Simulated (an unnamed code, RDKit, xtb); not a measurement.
# Isomers of C2H8OSSi2, a sample narrowed down

Which of a sample of isomers of C2H8OSSi2 is the most stable in the gas at 298.15 K, and what are its properties? The sample is small against all isomers, and the most stable one of this formula need not be in it.

The funnel: GFN2-xTB relaxations, single points with a density functional, relaxations at r2SCAN-D4/def2-SVP, harmonic vibrations (at GFN2-xTB), and a last energy at a higher level. All values are calculated.

## Step 1: Possible bonding patterns

Isomers were taken from a list of plausible structures; this is a sample, not all of them. That gives 7 candidates.

| label | SMILES | spin |
| --- | --- | --- |
| c078 | C=CO[SiH2]S[SiH3] | singlet |
| c172 | O=CCS[SiH2][SiH3] | singlet |
| c444 | S[Si@@H]1CC[SiH2]O1 | singlet |
| c550 | CC(=O)[SiH2]S[SiH3] | singlet |
| c551 | CC(=S)[SiH2]O[SiH3] | singlet |
| c865 | C[Si@H](S)C(=O)[SiH3] | singlet |
| c867 | CS[C@H]1O[SiH2][SiH2]1 | singlet |

Candidates are built by distance geometry, with a force field where one applies, in up to four conformers (letters a to d).

Q: Predict the outcome of this search (final energies at CCSD(T)/def2-SVP + MP2/def2-TZVPP - MP2/def2-SVP).

| quantity | value |
| --- | --- |
| lowest structure found | S[Si@@H]1CC[SiH2]O1, singlet |
| next finalist | CC(=S)[SiH2]O[SiH3], singlet, 40.2 kcal/mol higher in G |
| share at equilibrium, among the finalists | 100.0 % |

The lowest structure found is `S[Si@@H]1CC[SiH2]O1`. Among the finalists first place is clear (40.2 kcal/mol); structures outside the list aren't covered. GFN2-xTB, HF/STO-3G, r2SCAN-D4/def2-SVP, r2SCAN-D4/def2-SVP, relaxed, HF/def2-SVP and MP2/def2-SVP already put its bonding pattern lowest among the structures in one piece. 4 minima inside the window were never screened. The search is not exhaustive (a finite list of starts, one conformer a finalist), so a lower isomer can't be ruled out. Only 7 drawn patterns were tried, so whole families of isomers are missing, and the result ranks this sample alone. The lowest isomer need not be the one that is made and kept in a bottle, which depends on barriers.
